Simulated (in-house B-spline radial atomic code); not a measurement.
**Ds²⁺: density, ELF and screening along the radius**

How do the shells of Ds²⁺ show in real space, and how much do the settings move them?

Program: in-house B-spline radial atomic code version 1. Level of theory: several methods, spin-polarised, as named in each step; spherical all-electron atom at the radial basis limit. These are calculated values, not measurements, unless marked.

### Step 1. The system

```
element       : darmstadtium (Z = 110)
charge        : +2
electrons     : 108
configuration : [Rn] 5f14 6d6 7s2
nucleus       : point (non-relativistic runs) or finite (X2C runs)
```

The outer shells:

[Rn] 5f14 6d6 7s2
```
[Rn] core
5f [↑↓][↑↓][↑↓][↑↓][↑↓][↑↓][↑↓]
6d [↑↓][↑ ][↑ ][↑ ][↑ ]
7s [↑↓]
```

Where spins are not typed, each open shell is filled with up spins first.

The configuration is taken from the isoelectronic series, and need not be the lowest at this charge.

### Step 2. PBE, X2C, [Rn] 5f14 6d6 7s2

The run's settings:

```ini
Z = 110
electrons = 108.0
configuration = [Rn] 5f14 6d6 7s2
hamiltonian = x2c
method = pbe,pbe
spin_polarised = True
nucleus = fermi
rms_radius = 6.0522139476378785
mass_number = 282
atomic_mass = 282.166174
speed_of_light = 137.035999084
```

Run with:

```sh
$ python run_scf.py task.json out
```

One command runs all members of the session, one after another, from task.json.

Results of the run (chosen fields of its result record, rounded):

```text
status: converged
scf [iteration, energy, orbital gradient]:
  - [1, -44769.4127538, 2.97]
  - [2, -44776.0797989, 0.35]
  - [3, -44776.9103373, 0.121]
  - [4, -44776.9816353, 0.049]
  - [5, -44776.9868953, 0.0115]
  - [6, -44776.9880175, 0.00241]
  - [7, -44776.9880912, 0.000157]
  - [8, -44776.9880914, 5.62e-05]
  - [9, -44776.9880916, 7.38e-06]
  - [10, -44776.9880916, 2.11e-07]
energy [hartree]: {"total": -44776.9880916, "kinetic": 62681.365736, "nuclear": -122854.920714, "coulomb": 16089.1044941, "xc": -692.537607254}
orbitals [hartree, bohr; first row names the columns]:
  - ["name", "occ", "eps", "<r>", "<r^2>", "<1/r>", "r_max"]
  - ["1s up", 1.0, -6681.5879, 0.0091079, 0.00012583, 221.33, 0.0043819]
  - ["1s down", 1.0, -6681.588, 0.0091079, 0.00012583, 221.33, 0.0043819]
  - ["2s up", 1.0, -1347.2045, 0.041372, 0.0021095, 55.134, 0.035271]
  - ["2s down", 1.0, -1347.1992, 0.041372, 0.0021095, 55.134, 0.035271]
  - ["2p up", 3.0, -1042.6287, 0.041347, 0.0021248, 32.003, 0.031409]
  - ["2p down", 3.0, -1042.6238, 0.041347, 0.0021248, 32.003, 0.031409]
  - ["3s up", 1.0, -359.70065, 0.11019, 0.014086, 18.523, 0.10279]
  - ["3s down", 1.0, -359.69866, 0.11019, 0.014086, 18.523, 0.10279]
  - ["3p up", 3.0, -277.97186, 0.1183, 0.016389, 12.542, 0.10951]
  - ["3p down", 3.0, -277.96983, 0.1183, 0.016389, 12.542, 0.10951]
  - ["3d up", 5.0, -219.70485, 0.11058, 0.014289, 10.834, 0.091296]
  - ["3d down", 5.0, -219.70105, 0.11058, 0.014289, 10.834, 0.091297]
  - ["4s up", 1.0, -102.07095, 0.23681, 0.063557, 7.6318, 0.22815]
  - ["4s down", 1.0, -102.06659, 0.23681, 0.063557, 7.6316, 0.22815]
  - ["4p up", 3.0, -75.444378, 0.26228, 0.078331, 5.6278, 0.25157]
  - ["4p down", 3.0, -75.440529, 0.26228, 0.07833, 5.6278, 0.25158]
  - ["4d up", 5.0, -53.614029, 0.27335, 0.085946, 4.8854, 0.25632]
  - ["4d down", 5.0, -53.609426, 0.27334, 0.085942, 4.8854, 0.25632]
  - ["5s up", 1.0, -26.417152, 0.47068, 0.24805, 3.4256, 0.45608]
  - ["5s down", 1.0, -26.406685, 0.47071, 0.24808, 3.4255, 0.45607]
  - ["5p up", 3.0, -17.552375, 0.53817, 0.32531, 2.6355, 0.51589]
  - ["5p down", 3.0, -17.543219, 0.53821, 0.32534, 2.6351, 0.51594]
  - ["4f up", 7.0, -34.077256, 0.26046, 0.078265, 4.4983, 0.21624]
  - ["4f down", 7.0, -34.072855, 0.26045, 0.078259, 4.4984, 0.21624]
  - ["5d up", 5.0, -9.7723996, 0.61472, 0.42832, 2.1934, 0.57276]
  - ["5d down", 5.0, -9.7636234, 0.61448, 0.42787, 2.1938, 0.57286]
  - ["6s up", 1.0, -5.2056383, 0.97802, 1.066, 1.4649, 0.91485]
  - ["6s down", 1.0, -5.1650314, 0.97327, 1.0555, 1.4744, 0.91259]
  - ["6p up", 3.0, -2.8848144, 1.2112, 1.6419, 1.0919, 1.1014]
  - ["6p down", 3.0, -2.810693, 1.2035, 1.6221, 1.1018, 1.0953]
  - ["5f up", 7.0, -2.9309309, 0.7537, 0.66383, 1.7273, 0.64105]
  - ["5f down", 7.0, -2.9126748, 0.75001, 0.65625, 1.7337, 0.64079]
  - ["6d up", 5.0, -1.0360124, 1.7232, 3.3886, 0.74274, 1.4546]
  - ["6d down", 1.0, -0.9422483, 1.7447, 3.4959, 0.73787, 1.4481]
  - ["7s up", 1.0, -1.003717, 2.3086, 5.9429, 0.5635, 2.078]
  - ["7s down", 1.0, -0.93219003, 2.3656, 6.2496, 0.54678, 2.1063]
sum_r [bohr^k]: {"-1": 1210.354, "1": 55.8847, "2": 63.35298}
radius_at_0.001 [bohr]: 3.947
radius_enclosing_fraction [bohr]: {"0.5": 0.3109, "0.9": 1.23, "0.99": 2.678}
slater [hartree]:
  F0(6d up,6d up): 0.52381
  F2(6d up,6d up): 0.28098
  F4(6d up,6d up): 0.1889
  F0(6d up,6d down): 0.52081
  F2(6d up,6d down): 0.27813
  F4(6d up,6d down): 0.1866
  F0(6d up,7s up): 0.43541
  G2(6d up,7s up): 0.15376
  F0(6d up,7s down): 0.42838
  F0(6d down,6d down): 0.51784
  F2(6d down,6d down): 0.27536
  F4(6d down,6d down): 0.18436
  F0(6d down,7s up): 0.43361
  F0(6d down,7s down): 0.42666
  G2(6d down,7s down): 0.15053
  F0(7s up,7s up): 0.38987
  F0(7s up,7s down): 0.38519
  F0(7s down,7s down): 0.3807
```

Wall time 0.28 s (1 thread, shared host).

radius_at_0.001 is where the density falls to 0.001 electrons per bohr³.

The record's radial tables, every 2nd point:

```
r (bohr)  4πr²n (1/bohr)        ELF  screened charge r·V (e)  reduced gradient s  4πr²(n↑−n↓)
 0.00281           184.9     0.9963                    107.0              0.7938   -0.0001848
 0.00444           197.2     0.9788                    105.5              0.8007   -0.0003453
 0.00701           177.3     0.8269                    103.5              0.8424   -0.0007631
  0.0111           146.5     0.3659                    100.5              0.7133    -0.001416
  0.0175           166.3     0.4133                    96.21              0.3309    0.0008432
  0.0276           226.2     0.7443                    90.30              0.3428      0.02408
  0.0435           200.1     0.5299                    82.59              0.4913       0.1073
  0.0686           193.7     0.4407                    72.70              0.2006       0.1800
   0.108           213.9     0.6615                    60.76              0.3697     0.008042
   0.171           155.4     0.3875                    47.44              0.1889       0.1872
   0.270           147.4     0.6652                    33.97              0.4097      0.09334
   0.426           69.56     0.3822                    22.37              0.2342       0.4848
   0.673           55.72     0.5761                    12.50              0.4132      0.01296
    1.06           23.08     0.4853                    6.369              0.5113        1.694
    1.68           8.192     0.4773                    3.245              0.7113        2.878
    2.65           1.976     0.4267                    2.170               1.335       0.6561
    4.18          0.1233    0.09021                    2.005               4.869      0.01553
    6.59       0.0006103  0.0003721                    2.000               41.04     -0.00006
```

### Step 3. Hartree-Fock, X2C, [Rn] 5f14 6d6 7s2

Settings: those of step 2 with these lines changed.

```diff
@@ -4,3 +4,3 @@
 hamiltonian = x2c
-method = pbe,pbe
+method = hf
 spin_polarised = True
```

From the record:

```text
status: converged
iterations: 11
energy [hartree]: {"total": -44761.1344246, "kinetic": 62612.0133258, "nuclear": -122786.748036, "coulomb": 16090.062754, "exact_exchange": -676.462468358}
orbitals [hartree, bohr; first row names the columns]:
  - ["name", "occ", "eps", "<r>"]
  - ["1s up", 1.0, -6726.8559, 0.0091025]
  - ["1s down", 1.0, -6726.8566, 0.0091025]
  - ["2s up", 1.0, -1364.291, 0.041349]
  - ["2s down", 1.0, -1364.28, 0.041349]
  - ["2p up", 3.0, -1056.2068, 0.041348]
  - ["2p down", 3.0, -1056.1944, 0.041348]
  - ["3s up", 1.0, -368.22519, 0.1101]
  - ["3s down", 1.0, -368.2227, 0.1101]
  - ["3p up", 3.0, -284.94221, 0.11823]
  - ["3p down", 3.0, -284.93955, 0.11823]
  - ["3d up", 5.0, -225.28218, 0.11065]
  - ["3d down", 5.0, -225.27339, 0.11066]
  - ["4s up", 1.0, -106.56625, 0.23676]
  - ["4s down", 1.0, -106.55536, 0.23677]
  - ["4p up", 3.0, -79.196939, 0.26159]
  - ["4p down", 3.0, -79.18753, 0.26159]
  - ["4d up", 5.0, -56.471179, 0.27256]
  - ["4d down", 5.0, -56.455379, 0.2726]
  - ["5s up", 1.0, -28.395229, 0.47373]
  - ["5s down", 1.0, -28.366733, 0.47384]
  - ["5p up", 3.0, -19.261878, 0.5396]
  - ["5p down", 3.0, -19.234948, 0.53989]
  - ["4f up", 7.0, -36.050367, 0.25979]
  - ["4f down", 7.0, -36.044067, 0.25977]
  - ["5d up", 5.0, -10.984538, 0.61563]
  - ["5d down", 5.0, -10.954718, 0.61612]
  - ["6s up", 1.0, -5.9377032, 0.99321]
  - ["6s down", 1.0, -5.8164873, 0.98021]
  - ["6p up", 3.0, -3.4300108, 1.2253]
  - ["6p down", 3.0, -3.178372, 1.2034]
  - ["5f up", 7.0, -3.4784686, 0.75345]
  - ["5f down", 7.0, -3.4471467, 0.74551]
  - ["6d up", 5.0, -1.2680598, 1.698]
  - ["6d down", 1.0, -1.1167077, 1.7408]
  - ["7s up", 1.0, -1.1342005, 2.3192]
  - ["7s down", 1.0, -1.008436, 2.4482]
sum_r [bohr^k]: {"-1": 1209.477, "1": 55.88621, "2": 63.46414}
```

It took 0.43 s on 1 thread, shared host.

Fields along the radius, from the same record (one point in 4):

```
r (bohr)  4πr²n (1/bohr)     ELF  screened charge r·V (e)  reduced gradient s  4πr²(n↑−n↓)
 0.00284           185.4  0.9962                    107.0              0.7922   -0.0002403
 0.00709           176.5  0.8191                    103.4              0.8430    -0.001944
  0.0177           167.6  0.4219                    96.08              0.3251    -0.003886
  0.0443           197.6  0.5091                    82.24              0.4906       0.1229
   0.111           209.0  0.6419                    59.99              0.3859     -0.02157
   0.276           142.0  0.6493                    33.37              0.4315      0.06997
   0.690           53.57  0.5624                    12.05              0.4272      -0.1222
    1.73           7.590  0.4810                    3.127              0.7373        2.879
    4.31          0.1023  0.1009                    2.005               5.181    -0.002925
```

### Step 4. AM05, X2C, [Rn] 5f14 6d6 7s2

Settings: those of step 3 with these lines changed.

```diff
@@ -4,3 +4,3 @@
 hamiltonian = x2c
-method = hf
+method = am05
 spin_polarised = True
```

From the record:

```text
status: converged
iterations: 10
energy [hartree]: {"total": -44753.37879, "kinetic": 62607.0956802, "nuclear": -122779.214991, "coulomb": 16087.4141189, "xc": -668.673598256}
orbitals [hartree, bohr; first row names the columns]:
  - ["name", "occ", "eps", "<r>"]
  - ["1s up", 1.0, -6675.6929, 0.0091165]
  - ["1s down", 1.0, -6675.6929, 0.0091165]
  - ["2s up", 1.0, -1346.0923, 0.041403]
  - ["2s down", 1.0, -1346.087, 0.041403]
  - ["2p up", 3.0, -1042.3684, 0.041358]
  - ["2p down", 3.0, -1042.3636, 0.041358]
  - ["3s up", 1.0, -359.39787, 0.11026]
  - ["3s down", 1.0, -359.39534, 0.11026]
  - ["3p up", 3.0, -277.89815, 0.11834]
  - ["3p down", 3.0, -277.89559, 0.11834]
  - ["3d up", 5.0, -219.70158, 0.11059]
  - ["3d down", 5.0, -219.69758, 0.11059]
  - ["4s up", 1.0, -101.95547, 0.23696]
  - ["4s down", 1.0, -101.95102, 0.23696]
  - ["4p up", 3.0, -75.397895, 0.26244]
  - ["4p down", 3.0, -75.393629, 0.26244]
  - ["4d up", 5.0, -53.606521, 0.27347]
  - ["4d down", 5.0, -53.601575, 0.27346]
  - ["5s up", 1.0, -26.409233, 0.4705]
  - ["5s down", 1.0, -26.399548, 0.47052]
  - ["5p up", 3.0, -17.538244, 0.53811]
  - ["5p down", 3.0, -17.529426, 0.53812]
  - ["4f up", 7.0, -34.087715, 0.2605]
  - ["4f down", 7.0, -34.083035, 0.2605]
  - ["5d up", 5.0, -9.7636998, 0.61485]
  - ["5d down", 5.0, -9.7544715, 0.61457]
  - ["6s up", 1.0, -5.2132126, 0.97761]
  - ["6s down", 1.0, -5.1730573, 0.97319]
  - ["6p up", 3.0, -2.888829, 1.2104]
  - ["6p down", 3.0, -2.8173849, 1.2027]
  - ["5f up", 7.0, -2.9314116, 0.75388]
  - ["5f down", 7.0, -2.9126368, 0.75032]
  - ["6d up", 5.0, -1.0370805, 1.7215]
  - ["6d down", 1.0, -0.94559949, 1.7429]
  - ["7s up", 1.0, -1.0047142, 2.3008]
  - ["7s down", 1.0, -0.93460496, 2.3624]
sum_r [bohr^k]: {"-1": 1209.453, "1": 55.86579, "2": 63.23592}
```

Run time: 0.28 s. Hardware: 1 thread, shared host.

Fields along the radius, from the same record (one point in 4):

```
r (bohr)  4πr²n (1/bohr)      ELF  screened charge r·V (e)  reduced gradient s  4πr²(n↑−n↓)
 0.00281           184.6   0.9963                    107.0              0.7935     -0.00008
 0.00700           177.4   0.8285                    103.5              0.8419   -0.0007303
  0.0174           165.5   0.4084                    96.27              0.3342    0.0008229
  0.0435           200.2   0.5303                    82.59              0.4910       0.1078
   0.108           213.9   0.6614                    60.76              0.3694     0.008399
   0.270           147.3   0.6649                    33.97              0.4092      0.09427
   0.672           55.81   0.5767                    12.52              0.4117      0.02437
    1.67           8.318   0.4777                    3.265              0.7080        2.905
    4.17          0.1214  0.08778                    2.005               4.948      0.01430
```

### Step 5. Hartree-Fock, X2C, [Xe] 4f14 5d10 5f14 6s2 6p5 6d6 6f1 7s2

Settings: those of step 4 with these lines changed.

```diff
@@ -2,5 +2,5 @@
 electrons = 108.0
-configuration = [Rn] 5f14 6d6 7s2
+configuration = [Xe] 4f14 5d10 5f14 6s2 6p5 6d6 6f1 7s2
 hamiltonian = x2c
-method = am05
+method = hf
 spin_polarised = True
```

From the record:

```text
status: converged
iterations: 11
energy [hartree]: {"total": -44758.3594227, "kinetic": 62608.5104245, "nuclear": -122741.476834, "coulomb": 16050.0534903, "exact_exchange": -675.446503758}
orbitals [hartree, bohr; first row names the columns]:
  - ["name", "occ", "eps", "<r>"]
  - ["1s up", 1.0, -6727.2705, 0.0091025]
  - ["1s down", 1.0, -6727.2643, 0.0091025]
  - ["2s up", 1.0, -1364.6871, 0.041349]
  - ["2s down", 1.0, -1364.6711, 0.041349]
  - ["2p up", 3.0, -1056.6038, 0.041348]
  - ["2p down", 3.0, -1056.5826, 0.041348]
  - ["3s up", 1.0, -368.6111, 0.1101]
  - ["3s down", 1.0, -368.60241, 0.1101]
  - ["3p up", 3.0, -285.32797, 0.11823]
  - ["3p down", 3.0, -285.31732, 0.11823]
  - ["3d up", 5.0, -225.66767, 0.11065]
  - ["3d down", 5.0, -225.65475, 0.11066]
  - ["4s up", 1.0, -106.95263, 0.23675]
  - ["4s down", 1.0, -106.92897, 0.23677]
  - ["4p up", 3.0, -79.582529, 0.26159]
  - ["4p down", 3.0, -79.559899, 0.26161]
  - ["4d up", 5.0, -56.856691, 0.27256]
  - ["4d down", 5.0, -56.832615, 0.27259]
  - ["5s up", 1.0, -28.78437, 0.47367]
  - ["5s down", 1.0, -28.726892, 0.47398]
  - ["5p up", 3.0, -19.649529, 0.53952]
  - ["5p down", 3.0, -19.595646, 0.54045]
  - ["4f up", 7.0, -36.434106, 0.25979]
  - ["4f down", 7.0, -36.423396, 0.25975]
  - ["5d up", 5.0, -11.371427, 0.61544]
  - ["5d down", 5.0, -11.321262, 0.61502]
  - ["5f up", 7.0, -3.8592463, 0.75122]
  - ["5f down", 7.0, -3.8020441, 0.74078]
  - ["6s up", 1.0, -6.3228994, 0.98905]
  - ["6s down", 1.0, -6.0202126, 0.97209]
  - ["6p up", 3.0, -3.7881723, 1.2101]
  - ["6p down", 2.0, -3.4316123, 1.193]
  - ["6d up", 5.0, -1.5503759, 1.624]
  - ["6d down", 1.0, -1.3182754, 1.686]
  - ["6f up", 1.0, -0.30858007, 4.907]
  - ["7s up", 1.0, -1.3205285, 2.2121]
  - ["7s down", 1.0, -1.1713785, 2.3299]
sum_r [bohr^k]: {"-1": 1209.068, "1": 58.8069, "2": 86.34477}
```

Wall time 0.48 s (1 thread, shared host).

Fields along the radius, from the same record (one point in 4):

```
r (bohr)  4πr²n (1/bohr)       ELF  screened charge r·V (e)  reduced gradient s  4πr²(n↑−n↓)
 0.00339           193.4    0.9930                    106.5              0.7883     0.001360
 0.00898           158.5    0.5722                    102.0              0.8211      0.01856
  0.0238           210.4    0.6782                    92.43              0.2985      0.07158
  0.0631           183.5    0.3681                    74.72              0.2463       0.2631
   0.167           153.6    0.3641                    48.22              0.2065       0.2409
   0.444           69.69    0.4381                    21.54              0.2051       0.9879
    1.18           17.83    0.4789                    5.806              0.5539        4.160
    3.12          0.8981    0.1032                    2.352               1.748       0.2842
    8.27         0.04314  0.004968                    2.006               4.061      0.04313
```

### Step 6. LDA (VWN5), non-rel., [Rn] 5f14 6d6 7s1 7f1

The run's settings:

```ini
Z = 110
electrons = 108.0
configuration = [Rn] 5f14 6d6 7s1 7f1
hamiltonian = nr
method = lda,vwn
spin_polarised = True
```

From the record:

```text
status: converged
iterations: 11
energy [hartree]: {"total": -39215.7436202, "kinetic": 39206.8862915, "nuclear": -92879.609163, "coulomb": 15026.9988791, "xc": -570.019627803}
orbitals [hartree, bohr; first row names the columns]:
  - ["name", "occ", "eps", "<r>"]
  - ["1s up", 1.0, -5348.8187, 0.013735]
  - ["1s down", 1.0, -5348.8178, 0.013735]
  - ["2s up", 1.0, -963.11616, 0.057108]
  - ["2s down", 1.0, -963.10908, 0.057108]
  - ["2p up", 3.0, -937.53765, 0.048049]
  - ["2p down", 3.0, -937.5317, 0.048049]
  - ["3s up", 1.0, -258.53545, 0.14028]
  - ["3s down", 1.0, -258.53166, 0.14027]
  - ["3p up", 3.0, -245.47276, 0.13243]
  - ["3p down", 3.0, -245.46918, 0.13243]
  - ["3d up", 5.0, -220.97278, 0.11393]
  - ["3d down", 5.0, -220.96799, 0.11393]
  - ["4s up", 1.0, -72.759374, 0.2904]
  - ["4s down", 1.0, -72.75393, 0.29039]
  - ["4p up", 3.0, -66.345484, 0.28733]
  - ["4p down", 3.0, -66.339835, 0.28732]
  - ["4d up", 5.0, -54.264532, 0.27852]
  - ["4d down", 5.0, -54.258235, 0.27851]
  - ["5s up", 1.0, -18.151004, 0.5701]
  - ["5s down", 1.0, -18.139661, 0.57004]
  - ["5p up", 3.0, -15.371338, 0.58432]
  - ["5p down", 3.0, -15.359644, 0.5842]
  - ["4f up", 7.0, -37.23477, 0.25707]
  - ["4f down", 7.0, -37.228872, 0.25706]
  - ["5d up", 5.0, -10.325938, 0.61912]
  - ["5d down", 5.0, -10.312631, 0.61875]
  - ["6s up", 1.0, -3.6969127, 1.2053]
  - ["6s down", 1.0, -3.6211724, 1.1997]
  - ["6p up", 3.0, -2.7954081, 1.3072]
  - ["6p down", 3.0, -2.7118123, 1.3007]
  - ["5f up", 7.0, -3.9277215, 0.7182]
  - ["5f down", 7.0, -3.9067239, 0.71577]
  - ["6d up", 5.0, -1.3870667, 1.6444]
  - ["6d down", 1.0, -1.2912333, 1.6436]
  - ["7s up", 1.0, -0.92960216, 2.7259]
  - ["7f up", 1.0, -0.19011487, 8.1285]
sum_r [bohr^k]: {"-1": 844.3601, "1": 63.15468, "2": 134.4601}
```

Run time: 0.19 s. Hardware: 1 thread, shared host.

The record's radial tables, every 4th point:

```
r (bohr)  4πr²n (1/bohr)        ELF  screened charge r·V (e)  reduced gradient s  4πr²(n↑−n↓)
 0.00385           77.29     0.9957                    106.8              0.4720     0.002430
  0.0107           143.9     0.8350                    101.8              0.6612     0.001831
  0.0295           179.5     0.5696                    90.81              0.2620      0.03046
  0.0817           197.0     0.4684                    69.70              0.2255       0.1818
   0.226           170.0     0.6308                    39.99              0.2109       0.3663
   0.626           67.33     0.6982                    14.35              0.3640       0.2792
    1.73           7.945     0.5558                    3.664              0.8170        2.941
    4.79         0.04422  0.0003251                    2.383               4.135      0.04276
    13.3         0.02137   0.003678                    2.002               6.283      0.02137
```

### Step 7. The runs side by side

| run | total energy (hartree) | highest level (eV) | radius holding 50 / 90 / 99 % (bohr) | radius at n = 0.001 (bohr) | ELF minima on the full grid (bohr) |
| --- | --- | --- | --- | --- | --- |
| PBE, X2C, [Rn] 5f14 6d6 7s2 | -44776.9881 | -25.366 | 0.311 / 1.23 / 2.68 | 3.95 | 0.014, 0.055, 0.17, 0.34, 0.84 |
| Hartree-Fock, X2C, [Rn] 5f14 6d6 7s2 | -44761.1344 | -27.441 | 0.311 / 1.23 / 2.69 | 3.97 | 0.014, 0.056, 0.14, 0.35, 0.87 |
| AM05, X2C, [Rn] 5f14 6d6 7s2 | -44753.3788 | -25.432 | 0.311 / 1.23 / 2.67 | 3.94 | 0.014, 0.055, 0.17, 0.34, 0.84 |
| Hartree-Fock, X2C, [Xe] 4f14 5d10 5f14 6s2 6p5 6d6 6f1 7s2 | -44758.3594 | -8.397 | 0.311 / 1.25 / 3.24 | 4.49 | 0.015, 0.063, 0.17, 0.35, 0.92, 4.0 |
| LDA (VWN5), non-rel., [Rn] 5f14 6d6 7s1 7f1 | -39215.7436 | -5.173 | 0.322 / 1.28 / 3.55 | 3.92 | 0.018, 0.063, 0.17, 0.38, 1.0, 4.8 |

What this shows: In the first run ELF has 5 minima on the grid, which mark the borders between shells. On the record's full grid the screened charge (r times the electrostatic potential) falls from 109.8 near the nucleus to 2.00 at 8.3 bohr; far out it tends to the net charge, 2. The radius that holds 99 % of the electrons runs from 2.67 bohr (AM05, X2C, [Rn] 5f14 6d6 7s2) to 3.55 bohr (LDA (VWN5), non-rel., [Rn] 5f14 6d6 7s1 7f1). The grid is coarse (about 26 % a step), so the places of minima are rough. For X2C runs ELF uses the non-relativistic kinetic energy density, and the fields carry no picture-change correction.
